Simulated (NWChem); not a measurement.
Isomers of C₅H₆, each optimised at B3LYP/6-31G* with NWChem, gas phase unless a solvent is named. Flexible species stand in one conformer each, which need not be the lowest. Pople sets run with spherical d functions. Relative energies count from the lowest isomer at each level and are electronic, without zero-point energy, on those geometries.

A: C1C=CC=C1
B: C=C=CC=C
C: C=CC#CC
D: CC(C#C)=C

```json
[
 {"quantity": "relative energy, PW6B95/def2-TZVP (kcal/mol)", "A": "0.0", "B": "(withheld)", "C": "27.6", "D": "31.6"},
 {"quantity": "relative energy, CAM-B3LYP/def2-TZVP (kcal/mol)", "A": "0.0", "B": "(withheld)", "C": "26.6", "D": "30.2"},
 {"quantity": "SMD solvation free energy in toluene, B3LYP/6-31G* (kcal/mol)", "A": "-4.7", "B": "(withheld)", "C": "-4.2", "D": "-3.1"}
]
```

Problem. Fill in the missing entries.

Solution. 
- relative energy, PW6B95/def2-TZVP (kcal/mol), B: 28.1
- relative energy, CAM-B3LYP/def2-TZVP (kcal/mol), B: 27.4
- SMD solvation free energy in toluene, B3LYP/6-31G* (kcal/mol), B: -3.4
